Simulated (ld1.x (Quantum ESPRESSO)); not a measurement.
# Eu: generating and testing an RRKJ potential

Do these settings give a usable potential? It is generated, then checked for transferability, scattering, ghosts and hardness.

The numbers are computed with ld1.x (Quantum ESPRESSO) 7.5 (PBE, scalar-relativistic, spin-unpolarised reference atom).

## Step 1: Starting point

The settings as typed:

```json
{
 "element": "europium (Eu, Z = 63)",
 "type": "norm-conserving RRKJ (Kleinman–Bylander form)",
 "frozen core": "[Kr] 4d10",
 "valence charge": "17",
 "reference configuration": "4f7 5s2 5p6 5d0 6s2 6p0",
 "partial waves": "5s (bound): rc 2.25 bohr; 5d (bound, empty): rc 3.95 bohr; 4f (bound): rc 1.50 bohr; 5p (bound): rc 1.45 bohr",
 "occupied shells without a wave": "6s",
 "local potential": "the p channel",
 "core correction": "not asked for"
}
```

The nodes and maxima of the atom's own shells, from an earlier all-electron run, set the scale for the radii.

All-electron outer shells of the reference configuration (PBE, scalar-relativistic, ld1.x):

```tsv
shell	level (eV)	outermost node (bohr)	outermost maximum (bohr)
4p	-258.32	0.30	0.55
4d	-134.83	0.27	0.57
5s	-44.66	0.67	1.23
5p	-23.77	0.72	1.41
6s	-3.62	1.67	3.60
4f	-2.72	–	0.60
5d	-1.56	0.82	2.16
6p	-1.20	2.02	4.93
```

## Step 2: Generating the potential

Contents of Eu.in:

```
 &input
   title='Eu', zed=63., rel=1, dft='PBE', iswitch=3,
   config='[Xe] 4f7 5d0 6s2 6p0',
   nld=4, rlderiv=4.30, eminld=-5.0, emaxld=5.0, deld=0.02
 /
 &inputp
   pseudotype=2, tm=.false., lloc=1,
   nlcc=.false.,
   file_pseudopw='Eu.UPF', file_wfcaegen='ae.wfc', file_wfcncgen='nc.wfc', file_beta='beta', file_chi='chi'
 /
4
5S  1  0   2.00   0.00  2.25  2.25  0.0
5D  3  2   0.00   0.00  3.95  3.95  0.0
4F  4  3   7.00   0.00  1.50  1.50  0.0
5P  2  1   6.00   0.00  1.45  1.45  0.0
 &test
   configts(1)='4f7 5s2 5p6 5d0 6s2 6p0'
 /
```

Command:

```
ld1.x < Eu.in > Eu.out
```

What the program wrote to Eu.out (without the banner and most projector matrices):

```text
     Program LD1 v.7.5
     --------------------------- All-electron run ----------------------------

     Eu
     scalar relativistic calculation

     atomic number is 63.00
     dft =PBE   lsd =0 sic =0 latt =0  beta=0.20 tr2=1.0E-14
     Exchange-correlation= PBE
                           (   1   4   3   4   0   0   0)
     mesh =1261 r(mesh) = 100.16965 a.u. xmin = -7.00 dx = 0.01250
     1 Ry =  13.60569312 eV, c = 137.03599908

     n l     nl                  e(Ry)          e(Ha)          e(eV)
     1 0     1S 1( 2.00)     -3555.2366     -1777.6183    -48371.4578
     2 0     2S 1( 2.00)      -583.8115      -291.9057     -7943.1601
     2 1     2P 1( 6.00)      -520.1192      -260.0596     -7076.5819
     3 0     3S 1( 2.00)      -128.4701       -64.2351     -1747.9252
     3 1     3P 1( 6.00)      -108.6520       -54.3260     -1478.2859
     4 0     4S 1( 2.00)       -25.5039       -12.7520      -346.9986
     4 1     4P 1( 6.00)       -18.9862        -9.4931      -258.3200
     3 2     3D 1(10.00)       -82.1721       -41.0860     -1118.0082
     5 0     5S 1( 2.00)        -3.2828        -1.6414       -44.6643
     5 1     5P 1( 6.00)        -1.7473        -0.8736       -23.7732
     4 2     4D 1(10.00)        -9.9095        -4.9548      -134.8257
     4 3     4F 1( 7.00)        -0.1997        -0.0998        -2.7164
     5 2     5D 1( 0.00)        -0.1144        -0.0572        -1.5568
     6 0     6S 1( 2.00)        -0.2663        -0.1331        -3.6227
     6 1     6P 1( 0.00)        -0.0879        -0.0440        -1.1962

     final scf error:  7.6E-16 reached in  30 iterations

     Etot =  -21688.134433 Ry,  -10844.067217 Ha, -295082.101508 eV

     Ekin =   23237.148930 Ry,   11618.574465 Ha,  316157.517392 eV
     Encl =  -52865.583343 Ry,  -26432.791672 Ha, -719272.903739 eV
     Eh   =    8424.299131 Ry,    4212.149565 Ha,  114618.428746 eV
     Exc  =    -483.999150 Ry,    -241.999575 Ha,   -6585.143907 eV

     normalization and overlap integrals

     s(1S/1S) =  1.000000  <r> =   0.0223  <r2> =    0.0007  r(max) =   0.0142
     s(2S/2S) =  1.000000  <r> =   0.0951  <r2> =    0.0107  r(max) =   0.0806
     s(2P/2P) =  1.000000  <r> =   0.0839  <r2> =    0.0086  r(max) =   0.0652
     s(3S/3S) =  1.000000  <r> =   0.2495  <r2> =    0.0711  r(max) =   0.2275
     s(3P/3P) =  1.000000  <r> =   0.2480  <r2> =    0.0713  r(max) =   0.2247
     s(4S/4S) =  1.000000  <r> =   0.5660  <r2> =    0.3615  r(max) =   0.5256
     s(4P/4P) =  1.000000  <r> =   0.5994  <r2> =    0.4086  r(max) =   0.5526
     s(3D/3D) =  1.000000  <r> =   0.2259  <r2> =    0.0600  r(max) =   0.1839
     s(5S/5S) =  1.000000  <r> =   1.3808  <r2> =    2.1470  r(max) =   1.2298
     s(5P/5P) =  1.000000  <r> =   1.6302  <r2> =    3.0277  r(max) =   1.4111
     s(4D/4D) =  1.000000  <r> =   0.6541  <r2> =    0.4967  r(max) =   0.5737
     s(4F/4F) =  1.000000  <r> =   0.9778  <r2> =    1.3493  r(max) =   0.5956
     s(5D/5D) =  1.000000  <r> =   3.3753  <r2> =   14.4915  r(max) =   2.1584
     s(6S/6S) =  1.000000  <r> =   4.2666  <r2> =   20.7166  r(max) =   3.6034
     s(6P/6P) =  1.000000  <r> =   6.0331  <r2> =   41.9713  r(max) =   4.9252

     ------------------------ End of All-electron run ------------------------

     --------------------- Generating NC pseudopotential ---------------------

      Generating local pot.: lloc=1, matching radius rcloc =   1.4500

      Wfc   5S  rcut= 2.241  Estimated cut-off energy=       26.93 Ry
      This function has    0 nodes for 0 < r <    2.241

      Wfc   5D  rcut= 3.982  Estimated cut-off energy=       14.72 Ry
      This function has    0 nodes for 0 < r <    3.982

      Wfc   4F  rcut= 1.502  Estimated cut-off energy=      131.72 Ry
      This function has    0 nodes for 0 < r <    1.502

     ------------------- End of pseudopotential generation -------------------

     [... the all-electron block is printed once more ...]


     Computing logarithmic derivative in   4.31948
     Message from routine compute phi:
     negative determinant

      ld=  -0.160939 f2ae  0.083377 faenor  0.561486

       Warning: n=3, l=1 expected 1 nodes, found 0
       Setting wfc to zero for this iteration
       (This warning will only be printed once per wavefunction)

     Computing logarithmic derivative in   4.31948
     Computing the partial wave expansion
     R is outside the sphere for l=    0 j= 0.00
       no projector for channel:   1
     R is outside the sphere for l=    2 j= 0.00
     R is outside the sphere for l=    3 j= 0.00

     ---------------------- Testing the pseudopotential ----------------------

     Eu
     scalar relativistic calculation

     atomic number is 63.00   valence charge is 17.00
     dft =PBE   lsd =0 sic =0 latt =0  beta=0.20 tr2=1.0E-14
     mesh =1261 r(mesh) = 100.16965 xmin = -7.00 dx = 0.01250

     n l     nl             e AE (Ry)        e PS (Ry)    De AE-PS (Ry)
     4 3     4F   1( 7.00)       -0.19965       -0.19965        0.00000
     1 0     5S   1( 2.00)       -3.28277       -3.28277       -0.00000
     2 1     5P   1( 6.00)       -1.74730       -1.74731        0.00001
     3 2     5D   1( 0.00)       -0.11443       -0.11443       -0.00000
     2 0     6S   1( 2.00)       -0.26626       -0.28428        0.01802  !
     3 1     6P   1( 0.00)       -0.08792       -0.08792        0.00000

     eps = 8.9E-15  iter = 17

     Etot =  -21688.134433 Ry,  -10844.067217 Ha, -295082.101508 eV
     Etotps =  -184.050814 Ry,     -92.025407 Ha,   -2504.138890 eV

     Ekin =     155.109773 Ry,      77.554887 Ha,    2110.375974 eV
     Encl =    -374.595725 Ry,    -187.297862 Ha,   -5096.634474 eV
     Ehrt =     171.190898 Ry,      85.595449 Ha,    2329.170824 eV
     Ecxc =     -20.503456 Ry,     -10.251728 Ha,    -278.963724 eV
     Epseu=    -115.252305 Ry,     -57.626152 Ha,   -1568.087489 eV

     ---------------------- End of pseudopotential test ----------------------
```

Wall time 2.2 s (1 thread, shared host). (Generation and the later configuration tests together.)

All-electron and pseudo partial waves u(r) = r·R(r), from the program's wave files:

```tsv
r (bohr)	4f AE	4f PS	5s AE	5s PS
0.198	0.3378	0.0242	0.3542	0.1729
0.395	0.8757	0.2794	-0.4775	0.3513
0.593	1.0262	0.8272	-0.2645	0.5342
0.790	0.9518	1.2035	0.4026	0.7034
0.988	0.8164	1.0859	0.8478	0.8345
1.185	0.6832	0.7630	1.0021	0.9014
1.383	0.5669	0.5697	0.9687	0.8918
1.580	0.4704	0.4704	0.8452	0.8123
1.778	0.3908	0.3908	0.6930	0.6863
1.975	0.3264	0.3264	0.5469	0.5470
2.173	0.2738	0.2738	0.4198	0.4198
2.370	0.2312	0.2312	0.3166	0.3166
2.568	0.1962	0.1962	0.2352	0.2352
2.765	0.1678	0.1678	0.1733	0.1733
2.963	0.1442	0.1442	0.1266	0.1266
3.160	0.1248	0.1248	0.0921	0.0921
3.358	0.1086	0.1086	0.0666	0.0666
3.555	0.0950	0.0950	0.0480	0.0480
3.753	0.0834	0.0834	0.0345	0.0345
3.950	0.0736	0.0736	0.0248	0.0248
4.148	0.0650	0.0650	0.0178	0.0178
4.345	0.0577	0.0577	0.0127	0.0127
4.542	0.0512	0.0512	0.0091	0.0091
4.740	0.0456	0.0456	0.0064	0.0064
4.938	0.0406	0.0406	0.0046	0.0046
5.135	0.0362	0.0362	0.0033	0.0033
```

[end of part 1 of 2]
